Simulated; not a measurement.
This session for a short molecular-dynamics run of BH₅Se, SMILES [BH3-][SeH2+] with the DFT code, driven from Python holds a mistake.

Notebook, run cell by cell (the value of a cell's last expression is shown):

In [1]:
```python
import dft as az
import numpy as np
```

In [2]:
```python
geometry_ang = [
    ("B", [-0.5114, -0.3552, -0.4278]),
    ("Se", [1.0436, 0.8423, -0.0261]),
    ("H", [-0.9321, -0.8911, 0.5288]),
    ("H", [-0.2003, -1.0858, -1.2911]),
    ("H", [-1.4522, 0.3702, -0.8391]),
    ("H", [0.3802, 1.3612, 1.2641]),
    ("H", [1.7335, -0.3095, 0.7454]),
]
geometry = az.Crystal.molecule()
for symbol, xyz in geometry_ang:
    geometry = geometry.atom(symbol, xyz)
```

In [3]:
```python
base = (
    geometry.calculation()
    .basis("def2-SVP")
    .functional("hf")
    .md("nvt_langevin", timestep=0.25, steps=30, temperature=500, initial_velocities="maxwell_boltzmann", seed=76, friction=0.02)
)
frames = []
outcome = base.session().plan().execute(on_event=lambda e: frames.append(e["data"]) if e["event"] == "md_step" else None)
print("t (fs)   E_pot (eV)      E_kin (eV)   T (K)   d(0-1) (A)")
for f in frames[::1]:
    xyz = np.array(f["positions_ang"])
    print(f"{f['time_fs']:6.2f} {f['lagrangian_ev']:14.5f} {f['e_kin_ev']:10.5f} {f['temperature_k']:8.1f} {np.linalg.norm(xyz[0] - xyz[1]):9.4f}")
print("mean temperature", round(float(np.mean([f["temperature_k"] for f in frames])), 1), "K")
```
```text
Traceback (most recent call last):
  File "<cell 3>", line 3, in <module>
    .basis("def2-SVP")
     ~~~~~^^^^^^^^^^^^
  ...
dft.errors.InputError: .basis: cutoff (an energy: a number in eV, or e.g. 30 * az.Ry) is a number, got 'def2-SVP'
```

Why does it end like this?

The fault: the basis name must go under gaussian=. The change:

```diff
--- before
+++ after
@@
     geometry.calculation()
-    .basis("def2-SVP")
+    .basis(gaussian="def2-SVP")
     .functional("hf")
```

Notebook, run cell by cell (the value of a cell's last expression is shown):

(earlier cells as before)

**Cell 3**
```python
base = (
    geometry.calculation()
    .basis(gaussian="def2-SVP")
    .functional("hf")
    .md("nvt_langevin", timestep=0.25, steps=30, temperature=500, initial_velocities="maxwell_boltzmann", seed=76, friction=0.02)
)
frames = []
outcome = base.session().plan().execute(on_event=lambda e: frames.append(e["data"]) if e["event"] == "md_step" else None)
print("t (fs)   E_pot (eV)      E_kin (eV)   T (K)   d(0-1) (A)")
for f in frames[::1]:
    xyz = np.array(f["positions_ang"])
    print(f"{f['time_fs']:6.2f} {f['lagrangian_ev']:14.5f} {f['e_kin_ev']:10.5f} {f['temperature_k']:8.1f} {np.linalg.norm(xyz[0] - xyz[1]):9.4f}")
print("mean temperature", round(float(np.mean([f["temperature_k"] for f in frames])), 1), "K")
```
Output:
```text
t (fs)   E_pot (eV)      E_kin (eV)   T (K)   d(0-1) (A)
  0.00   -66043.47911    0.38778    428.6    2.0033
  0.25   -66043.48062    0.37330    412.6    2.0021
  0.50   -66043.48728    0.38323    423.5    2.0012
  0.75   -66043.49994    0.42241    466.8    2.0007
  1.00   -66043.51729    0.46644    515.5    2.0003
  1.25   -66043.53802    0.48622    537.4    2.0002
  1.50   -66043.56206    0.48927    540.7    2.0003
  1.75   -66043.58826    0.49824    550.7    2.0005
  2.00   -66043.61613    0.56551    625.0    2.0009
  2.25   -66043.64453    0.59284    655.2    2.0016
  2.50   -66043.67136    0.59027    652.4    2.0026
  2.75   -66043.69738    0.63158    698.0    2.0038
  3.00   -66043.72405    0.69333    766.3    2.0052
  3.25   -66043.75061    0.70118    774.9    2.0069
  3.50   -66043.77437    0.68933    761.8    2.0087
  3.75   -66043.79479    0.67676    747.9    2.0108
  4.00   -66043.81305    0.69380    766.8    2.0131
  4.25   -66043.82849    0.71170    786.6    2.0158
  4.50   -66043.84040    0.69308    766.0    2.0188
  4.75   -66043.84980    0.69629    769.5    2.0219
  5.00   -66043.85748    0.69404    767.0    2.0252
  5.25   -66043.86293    0.70306    777.0    2.0286
  5.50   -66043.86637    0.68760    759.9    2.0322
  5.75   -66043.86966    0.68455    756.6    2.0359
  6.00   -66043.87333    0.65674    725.8    2.0397
  6.25   -66043.87923    0.65685    725.9    2.0435
  6.50   -66043.88945    0.67595    747.1    2.0473
  6.75   -66043.90204    0.69778    771.2    2.0511
  7.00   -66043.91504    0.74077    818.7    2.0549
  7.25   -66043.92936    0.76796    848.7    2.0588
  7.50   -66043.94420    0.74901    827.8    2.0626
mean temperature 683.0 K
```

Reading the output:
- Total energies depend on the basis set; only differences at equal settings carry meaning.
- The trajectory is only some femtoseconds long, so its temperature is not equilibrated; where the script doesn't relax first, it starts from a rough generated geometry.
- The printed temperature counts all 3N degrees of freedom under Langevin dynamics, so the first row lies under the target.
- It ran for 31 s on 1 thread of Arm Neoverse V1, on a shared host, peak memory 0.19 GiB.

(Lines on the test bed's own set-up are left out of the output.)
